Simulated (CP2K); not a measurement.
# C2H7FSi2 (SMILES F[Si]1([SiH3])CC1): a chain of runs, part 3 of 3

CP2K 2026.2. The steps go on from the part before.

### Step 4. A saddle-point search at GFN1-xTB (run 3)

Contents of molecule.xyz:

```xyz
12

F      6.097487     7.373041     8.999202
Si     7.571599     7.660261     8.457749
Si     9.198542     7.185739    10.037182
C      7.598454     8.981676     7.118051
C      7.701094     7.473341     6.589589
H      8.657459     7.458689    11.535025
H     10.490745     8.119993     9.781151
H      9.677125     5.643612     9.951583
H      6.688626     9.487937     6.793333
H      8.458989     9.589661     6.841687
H      8.617066     7.278941     6.033016
H      6.847516     7.174594     5.979872
```

Contents of mol.inp:

```
&GLOBAL
   PROJECT_NAME mol
   RUN_TYPE GEO_OPT
   PRINT_LEVEL LOW
&END GLOBAL

&FORCE_EVAL
   METHOD Quickstep
   &DFT
      &QS
         METHOD XTB
         EPS_DEFAULT 1.0E-10
         &XTB
            GFN_TYPE 1
            CHECK_ATOMIC_CHARGES F
         &END XTB
      &END QS
      &POISSON
         PERIODIC NONE
         POISSON_SOLVER ANALYTIC
      &END POISSON
      &SCF
         SCF_GUESS ATOMIC
         EPS_SCF 1.0E-08
         MAX_SCF 80
         &DIAGONALIZATION
            ALGORITHM STANDARD
         &END DIAGONALIZATION
         &MIXING
            METHOD DIRECT_P_MIXING
            ALPHA 0.4
         &END MIXING
      &END SCF
      &PRINT
         &MOMENTS
            PERIODIC F
            REFERENCE COM
            MAX_MOMENT 1
         &END MOMENTS
         &MULLIKEN OFF
         &END MULLIKEN
         &HIRSHFELD OFF
         &END HIRSHFELD
      &END PRINT
   &END DFT
   &SUBSYS
      &CELL
         ABC 16.4 15.9 17.6
         PERIODIC NONE
      &END CELL
      &TOPOLOGY
         COORD_FILE_NAME molecule.xyz
         COORD_FILE_FORMAT XYZ
         &CENTER_COORDINATES
         &END CENTER_COORDINATES
      &END TOPOLOGY
   &END SUBSYS
&END FORCE_EVAL

&MOTION
   &GEO_OPT
      TYPE TRANSITION_STATE
      OPTIMIZER CG
      MAX_ITER 60
      MAX_FORCE 6.0E-4
      RMS_FORCE 4.0E-4
      &CG
         &LINE_SEARCH
            TYPE 2PNT
            &2PNT
               MAX_ALLOWED_STEP 0.15
               LINMIN_GRAD_ONLY T
            &END 2PNT
         &END LINE_SEARCH
      &END CG
      &TRANSITION_STATE
         METHOD DIMER
         &DIMER
            DR [angstrom] 0.01
            INTERPOLATE_GRADIENT T
            ANGLE_TOLERANCE [deg] 5.0
            &ROT_OPT
               OPTIMIZER CG
               MAX_ITER 10
               &CG
                  &LINE_SEARCH
                     TYPE 2PNT
                     &2PNT
                        MAX_ALLOWED_STEP 0.15
                     &END 2PNT
                  &END LINE_SEARCH
               &END CG
            &END ROT_OPT
            &DIMER_VECTOR
                -0.00290   0.03294   0.01230
                -0.00059   0.00550   0.00215
                 0.00053  -0.00508  -0.00209
                 0.01213  -0.01590  -0.01978
                -0.00841  -0.02656   0.00418
                -0.33140  -0.42001   0.21837
                -0.04206   0.53001   0.19785
                 0.37543  -0.12356  -0.42240
                 0.01735  -0.00946  -0.02459
                 0.01933  -0.03089  -0.03223
                -0.01249  -0.04694   0.00365
                -0.01413  -0.02564   0.01152
            &END DIMER_VECTOR
         &END DIMER
      &END TRANSITION_STATE
   &END GEO_OPT
   &PRINT
      &TRAJECTORY
         &EACH
            GEO_OPT 1
         &END EACH
      &END TRAJECTORY
      &FORCES ON
         &EACH
            GEO_OPT 1
         &END EACH
      &END FORCES
      &RESTART OFF
      &END RESTART
      &RESTART_HISTORY OFF
      &END RESTART_HISTORY
   &END PRINT
&END MOTION
```

Started as:

```sh
$ OMP_NUM_THREADS=1 cp2k.psmp -i mol.inp > mol.out 2>&1
```

Standard output:

```text
CP2K| version string:                                       CP2K version 2026.2
 CP2K| Input file name                                                   mol.inp

 GLOBAL| Basis set file name                                           BASIS_SET
 GLOBAL| Potential file name                                           POTENTIAL
 GLOBAL| Coordinate file name                                       molecule.xyz
 GLOBAL| Method name                                                        CP2K
 GLOBAL| Project name                                                        mol
 GLOBAL| Run type                                                        GEO_OPT
 GLOBAL| FFT library                                                       FFTW3
 GLOBAL| Diagonalization library                                       ScaLAPACK
 GLOBAL| Global print level                                                  LOW
 GLOBAL| Total number of message passing processes                             1
 GLOBAL| Number of threads for this process                                    1
 GLOBAL| CPU model name                                                  UNKNOWN

 GENERATE|  Preliminary Number of Bonds generated:                             0
 GENERATE|  Achieved consistency in connectivity generation.

 TOTAL NUMBERS AND MAXIMUM NUMBERS

  Total number of            - Atomic kinds:                                   4
                             - Atoms:                                         12
                             - Shell sets:                                    26
                             - Shells:                                        26
                             - Primitive Cartesian functions:                184
                             - Cartesian basis functions:                     46
                             - Spherical basis functions:                     44

  Maximum angular momentum of the orbital basis functions:                     2

 SCF PARAMETERS         Density guess:                                    ATOMIC
                        --------------------------------------------------------
                        max_scf:                                              80
                        max_scf_history:                                       0
                        max_diis:                                              4
                        --------------------------------------------------------
                        eps_scf:                                        1.00E-08
                        eps_scf_history:                                0.00E+00
                        eps_diis:                                       1.00E-01
                        eps_eigval:                                     1.00E-05
                        --------------------------------------------------------
                        level_shift [a.u.]:                             0.000000
                        --------------------------------------------------------
                        Mixing method:                           DIRECT_P_MIXING
                        --------------------------------------------------------
                        No outer SCF

 DIMER| Initial dimer vector read from input DIMER_VECTOR section

 DIMER| Dimension of dimer vector (natom * 3)                                 36
 DIMER|    -0.002900       0.032940       0.012300
 DIMER|    -0.000590       0.005500       0.002150
 DIMER|     0.000530      -0.005080      -0.002090
[... 8 lines of this table left out ...]
 DIMER|    -0.014130      -0.025640       0.011520

 DIMER| Overall translation to be removed from the initial dimer vector
 DIMER|     0.012790      -0.135590      -0.051070
 DIMER| Norm of dimer vector to be normalized by rescaling              0.999510

 *******************************************************************************
 ***                     STARTING GEOMETRY OPTIMIZATION                      ***
 ***                           CONJUGATE GRADIENTS                           ***
 *******************************************************************************

 Extrapolation method: initial_guess

 Number of electrons:                                                         30
 Number of occupied orbitals:                                                 15
 Number of molecular orbitals:                                                15

 Number of orbital functions:                                                 44
 Number of independent orbital functions:                                     44

 SCF WAVEFUNCTION OPTIMIZATION

  Step     Update method      Time    Convergence         Total energy    Change
  ------------------------------------------------------------------------------
     1 P_Mix/Diag. 0.40E+00    0.0     0.43581949       -16.7888007134 -1.68E+01
[... 29 lines left out ...]
  Electronic energy:                                            0.01477658365806
[... 53 lines left out ...]
  *** SCF run converged in    20 steps ***
[... 13 lines left out ...]
 TB_DIPOLE| Moment [Debye]          1.28292696       0.04199913       0.15178936
[... 62 lines left out ...]
 TB_DIPOLE| Dipole type                                             non-periodic
[... 65 lines left out ...]
  Repulsive potential energy:                                   0.13092971926204
[... 26 lines left out ...]
 OPT| Convergence limit for angle step size                         0.0872664626
[... 47 lines left out ...]
 TB_DIPOLE| Dipole type                                             non-periodic
[... 84 lines left out ...]
  Core Hamiltonian energy:                                    -16.99389132361893
[... 12 lines left out ...]
 TB_DIPOLE| Derivative [a.u.]       0.00000000       0.00000000       0.00000000
[... 70 lines left out ...]
 TB_DIPOLE| Ref. Point [Bohr]      14.59571935      15.04302076      16.31428167
[... 34 lines left out ...]
 OPT| Maximum gradient is converged                                           NO
[... 54 lines left out ...]
  Total energy:                                               -16.85093862953508
[... 52 lines left out ...]
  Electronic energy:                                            0.01477102609984
[... 57 lines left out ...]
  *** SCF run converged in    16 steps ***
[... 13 lines left out ...]
 TB_DIPOLE| Moment [Debye]          1.30576339       0.02240481       0.18065775
[... 73 lines left out ...]
  Dispersion energy:                                           -0.00414033848965
[... 72 lines left out ...]
  Repulsive potential energy:                                   0.12961523088163
[... 28 lines left out ...]
 OPT| Total energy [hartree]                                        0.0102363178
[... 54 lines left out ...]
  *** SCF run converged in    18 steps ***
[... 13 lines left out ...]
 TB_DIPOLE| Moment [Debye]          1.32548668       0.00528029       0.20345593
[... 48 lines left out ...]
 TB_DIPOLE| Dipole type                                             non-periodic
[... 59 lines left out ...]
  DFTB3 3rd order energy:                                       0.00216103123822
[... 57 lines left out ...]
  Step     Update method      Time    Convergence         Total energy    Change
[... 33 lines left out ...]
 TB_DIPOLE| Moment [a.u.]           0.52897886      -0.00437633       0.08741706
[... 64 lines left out ...]
  Total energy:                                               -16.84750568244570
[... 33 lines left out ...]
 OPT| RMS step size is converged                                              NO
[... 63 lines left out ...]
  DFTB3 3rd order energy:                                       0.00520301479125
[... 91 lines left out ...]
  Core Hamiltonian energy:                                    -16.75307094966275
[... 12 lines left out ...]
 TB_DIPOLE| Derivative [a.u.]       0.00000000       0.00000000       0.00000000
[... 50 lines left out ...]
  Step     Update method      Time    Convergence         Total energy    Change
[... 55 lines left out ...]
 TB_DIPOLE| Moment [a.u.]           0.41517627      -0.11486811      -0.01098424
[... 72 lines left out ...]
  Total energy:                                               -16.61905124856199
[... 89 lines left out ...]
  Electronic energy:                                            0.01509181147690
[... 26 lines left out ...]
 OPT| Angle step size is converged                                           YES
[... 104 lines left out ...]
 TB_DIPOLE| Ref. Point [Bohr]      14.72432746      15.50054077      16.46756350
[... 94 lines left out ...]
  Dispersion energy:                                           -0.00495083190708
[... 35 lines left out ...]
 OPT| Convergence limit for RMS step size                           0.0015000000
[... 84 lines left out ...]
  Electronic energy:                                            0.01519426530156
[... 88 lines left out ...]
  *** SCF run converged in    55 steps ***
[... 13 lines left out ...]
 TB_DIPOLE| Moment [Debye]          1.05322968      -0.28339582      -0.01093086
[... 81 lines left out ...]
 TB_DIPOLE| Dipole type                                             non-periodic
[... 127 lines left out ...]
  Repulsive potential energy:                                   0.11697848819162
[... 44 lines left out ...]
  Step     Update method      Time    Convergence         Total energy    Change
[... 28 lines left out ...]
    28 DIIS/Diag.  0.97E-07    0.0     0.00000012       -16.6077839368 -3.55E-15
    29 DIIS/Diag.  0.31E-07    0.0     0.00000006       -16.6077839368 -3.55E-15
    30 DIIS/Diag.  0.57E-07    0.0     0.00000010       -16.6077839368 -3.55E-15
    31 DIIS/Diag.  0.97E-07    0.0     0.00000033       -16.6077839368  3.55E-15
    32 DIIS/Diag.  0.12E-06    0.0     0.00000015       -16.6077839368 -3.55E-15
    33 DIIS/Diag.  0.77E-07    0.0     0.00000007       -16.6077839368  3.55E-15
    34 DIIS/Diag.  0.31E-07    0.0     0.00000007       -16.6077839368 -3.55E-15
    35 DIIS/Diag.  0.50E-07    0.0     0.00000010       -16.6077839368  0.00E+00
    36 DIIS/Diag.  0.87E-07    0.0     0.00000028       -16.6077839368  1.42E-14
    37 DIIS/Diag.  0.88E-07    0.0     0.00000012       -16.6077839368 -1.42E-14
    38 DIIS/Diag.  0.61E-07    0.0     0.00000008       -16.6077839368  7.11E-15
    39 DIIS/Diag.  0.35E-07    0.0     0.00000007       -16.6077839368 -3.55E-15
    40 DIIS/Diag.  0.43E-07    0.0     0.00000009       -16.6077839368  3.55E-15
    41 DIIS/Diag.  0.83E-07    0.0     0.00000023       -16.6077839368  3.55E-15
    42 DIIS/Diag.  0.63E-07    0.0     0.00000009       -16.6077839368 -2.49E-14
    43 DIIS/Diag.  0.53E-07    0.0     0.00000007       -16.6077839368  2.13E-14
    44 DIIS/Diag.  0.36E-07    0.0     0.00000007       -16.6077839368 -1.42E-14
    45 DIIS/Diag.  0.36E-07    0.0     0.00000008       -16.6077839368  2.13E-14
    46 DIIS/Diag.  0.78E-07    0.0     0.00000019       -16.6077839368 -1.07E-14
    47 DIIS/Diag.  0.43E-07    0.0     0.00000008       -16.6077839368 -7.11E-15
    48 DIIS/Diag.  0.53E-07    0.0     0.00000006       -16.6077839368  7.11E-15
    49 DIIS/Diag.  0.34E-07    0.0     0.00000007       -16.6077839368 -1.42E-14
    50 DIIS/Diag.  0.29E-07    0.0     0.00000008       -16.6077839368  1.78E-14
    51 DIIS/Diag.  0.72E-07    0.0     0.00000015       -16.6077839368 -1.07E-14
    52 DIIS/Diag.  0.26E-07    0.0     0.00000006       -16.6077839368  3.55E-15
    53 DIIS/Diag.  0.51E-07    0.0     0.00000005       -16.6077839368  7.11E-15
    54 DIIS/Diag.  0.31E-07    0.0     0.00000007       -16.6077839368 -2.49E-14
    55 DIIS/Diag.  0.22E-07    0.0     0.00000007       -16.6077839368  2.13E-14
    56 DIIS/Diag.  0.66E-07    0.0     0.00000012       -16.6077839368 -7.11E-15
    57 DIIS/Diag.  0.18E-07    0.0     0.00000005       -16.6077839368 -7.11E-15
    58 DIIS/Diag.  0.46E-07    0.0     0.00000004       -16.6077839368  0.00E+00
    59 DIIS/Diag.  0.29E-07    0.0     0.00000006       -16.6077839368  1.42E-14
    60 DIIS/Diag.  0.15E-07    0.0     0.00000006       -16.6077839368 -3.55E-15
    61 DIIS/Diag.  0.60E-07    0.0     0.00000010       -16.6077839368  7.11E-15
    62 DIIS/Diag.  0.18E-07    0.0     0.00000005       -16.6077839368 -1.42E-14
    63 DIIS/Diag.  0.41E-07    0.0     0.00000002       -16.6077839368 -3.55E-15
    64 DIIS/Diag.  0.28E-07    0.0     0.00000006       -16.6077839368  1.07E-14
    65 DIIS/Diag.  0.11E-07    0.0     0.00000006       -16.6077839368  3.55E-15
    66 DIIS/Diag.  0.54E-07    0.0     0.00000008       -16.6077839368 -1.07E-14
    67 DIIS/Diag.  0.18E-07    0.0     0.00000006       -16.6077839368  1.42E-14
    68 DIIS/Diag.  0.35E-07    0.0     0.00000002       -16.6077839368 -1.78E-14
    69 DIIS/Diag.  0.29E-07    0.0     0.00000005       -16.6077839368 -7.11E-15
    70 DIIS/Diag.  0.11E-07    0.0     0.00000006       -16.6077839368  1.78E-14
    71 DIIS/Diag.  0.48E-07    0.0     0.00000006       -16.6077839368  0.00E+00
    72 DIIS/Diag.  0.18E-07    0.0     0.00000006       -16.6077839368 -7.11E-15
    73 DIIS/Diag.  0.29E-07    0.0     0.00000002       -16.6077839368  3.55E-15
    74 DIIS/Diag.  0.30E-07    0.0     0.00000004       -16.6077839368 -7.11E-15
    75 DIIS/Diag.  0.11E-07    0.0     0.00000006       -16.6077839368  0.00E+00
    76 DIIS/Diag.  0.41E-07    0.0     0.00000004       -16.6077839368  1.07E-14
    77 DIIS/Diag.  0.17E-07    0.0     0.00000006       -16.6077839368 -3.55E-15
    78 DIIS/Diag.  0.23E-07    0.0     0.00000002       -16.6077839368  3.55E-15
    79 DIIS/Diag.  0.29E-07    0.0     0.00000004       -16.6077839368  7.11E-15
    80 DIIS/Diag.  0.11E-07    0.0     0.00000006       -16.6077839368 -3.55E-15

  Leaving inner SCF loop after reaching    80 steps.

  Core Hamiltonian energy:                                    -16.74024489101641
  Repulsive potential energy:                                   0.11662255987969
  Electronic energy:                                            0.01536736640915
  DFTB3 3rd order energy:                                       0.00541438470990
  Dispersion energy:                                           -0.00494335673700
  Correction for halogen bonding:                               0.00000000000000

  Total energy:                                               -16.60778393675465

 *******************************************************************************
 *   ___                                                                       *
 *  /   \                                                                      *
 * [ABORT]                                                                     *
 *  \___/     SCF run NOT converged. To continue the calculation regardless,   *
 *    |             please set the keyword IGNORE_CONVERGENCE_FAILURE.         *
 *  O/|                                                                        *
 * /| |                                                                        *
 * / \                                                            qs_scf.F:702 *
 *******************************************************************************

 ===== Routine Calling Stack =====

           12 scf_env_do_scf
           11 qs_energies
           10 qs_forces
            9 cp_eval_at_ts_low
            8 cp_eval_at_ts
            7 cp_eval_at
            6 tslmin_2pnt
            5 cg_linmin
            4 cp_cg_main
            3 geoopt_cg
            2 cp_geo_opt
            1 CP2K

Program received signal SIGABRT: Process abort signal.

Backtrace for this error:
#0  0x5a93c49ff957 in ???
#1  0x5a93e52b4cac in __pthread_kill_implementation
#2  0x5a93e525bfb7 in raise
#3  0x5a93e5245d37 in abort
#4  0x5a93c50d2d83 in ???
#5  0x5a93c50d4297 in ???
#6  0x5a93c5fa99ab in ???
#7  0x5a93c5fb3c7b in ???
#8  0x5a93c5e2555b in ???
#9  0x5a93c4cb4d13 in ???
#10  0x5a93c4aaa0cf in ???
#11  0x5a93c725b857 in ???
#12  0x5a93c725c1db in ???
#13  0x5a93c657f327 in ???
#14  0x5a93c656728f in ???
#15  0x5a93c6569feb in ???
#16  0x5a93c655e30f in ???
#17  0x5a93c657ed83 in ???
#18  0x5a93c5386f57 in ???
#19  0x5a93c5389d0b in ???
#20  0x5a93c4aa0db3 in ???
#21  0x5a93c4a9ef13 in ???
#22  0x5a93e5246573 in __libc_start_call_main
#23  0x5a93e5246657 in __libc_start_main_impl
#24  0x5a93c4a9f06f in ???
#25  0xffffffffffffffff in ???
```

Wall time 18 s (1 thread of Arm Neoverse N1, shared host); peak memory 0.15 GiB.

The iterations ended before the threshold was met.

### Step 5. What came out

The summary covers parts 1 to 3.

| quantity | value |
| --- | --- |
| run 1, GFN1-xTB: total energy at the end | -16.87107 Eh |
| run 1, GFN1-xTB: dipole moment (from atomic charges alone) | 1.26 D |
| run 1, GFN1-xTB: dispersion energy | -10.71 kJ/mol |
| run 2, GFN1-xTB: lowest harmonic wavenumber | 54 cm⁻¹ |
| run 2, GFN1-xTB: highest harmonic wavenumber | 3058 cm⁻¹ |
| run 2, GFN1-xTB: zero-point energy | 204.8 kJ/mol |
| run 3, GFN1-xTB | no result (not converged) |

What this shows: The dipole (run 1, GFN1-xTB) comes from point charges on the atoms alone, without atomic dipoles, so it is partial. The optimisation (run 1, GFN1-xTB) took 46 steps and changed the energy by -0.909 eV. All 30 modes (run 2, GFN1-xTB) are real, so the shape is a minimum at this level. 1 of the 3 runs did not end normally.
